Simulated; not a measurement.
# TiNbS4: the cost of one run

Computed with an electronic-structure code (DFT PBE, scalar-relativistic, plane waves, PAW, unless a step's input says otherwise).

### 1 The structure to begin with

The structure is orthorhombic, space group Pmmm (No. 47). The conventional cell has a = 3.810 Å, b = 5.250 Å, c = 6.645 Å, α = 90.00°, β = 90.00°, γ = 90.00°. Ti (site symmetry mmm) is surrounded by 4 S at 2.43 Å. Nb (site symmetry mmm) is surrounded by 2 S at 2.63 Å. Around S (site symmetry mm2) lie 1 S at 1.82 Å and 2 Ti at 2.43 Å. S (site symmetry mmm) is surrounded by 4 S at 1.82 to 1.90 Å. Around S (site symmetry mmm) lie 6 S at 1.90 to 2.63 Å and 2 Nb at 2.63 Å.

Coordinates:

```xyz
6
Lattice="3.8098 0.0000 0.0000 0.0000 5.2503 0.0000 0.0000 0.0000 6.6446" Properties=species:S:1:pos:R:3 pbc="T T T"
Ti    1.9049    0.0000    0.0000
Nb    1.9049    2.6251    3.3223
S     0.0000    0.0000    5.1403
S     0.0000    0.0000    1.5043
S     0.0000    0.0000    3.3223
S     1.9049    0.0000    3.3223
```

The cell is invented: random cell by space group and Wyckoff sites (Pmmm, No. 47). Its size is a rough estimate.

### 2 A first look at the guess

Input file input.yaml:

```yaml
crystal:
  lattice:
    - [3.80983237, 0.0, 0.0]
    - [0.0, 5.25028051, 0.0]
    - [0.0, 0.0, 6.64460095]
  atoms:
    - { symbol: Ti, position: [0.5, 0.0, 0.0], spin: 1.0 }
    - { symbol: Nb, position: [0.5, 0.5, 0.5] }
    - { symbol: S, position: [0.0, 0.0, 0.77360672] }
    - { symbol: S, position: [0.0, 0.0, 0.22639328] }
    - { symbol: S, position: [0.0, 0.0, 0.5] }
    - { symbol: S, position: [0.5, 0.0, 0.5] }
basis:
  ecutwfc: 420
kpoints:
  mp_grid: { grid: [4, 4, 4] }
hamiltonian:
  xc: pbe
scf:
  occupations: { method: gaussian, width: 0.1 }
  lower_state_search: "off"
output:
  forces: true
  stress: true
  eigenvalues: true
  populations: true
magnetization:
  spin_polarized: true
```

Started as:

```console
$ dft run input.yaml --threads 1 --pin off --max-ram 2560MiB --backend cpu --events-out ev --progress --plain --runs-dir out
```

**Question.** How long does this run take on 1 thread of Intel Xeon at 2.70GHz, shared host, and how much memory does it need?

About 40 s, with a peak of 0.52 GiB.
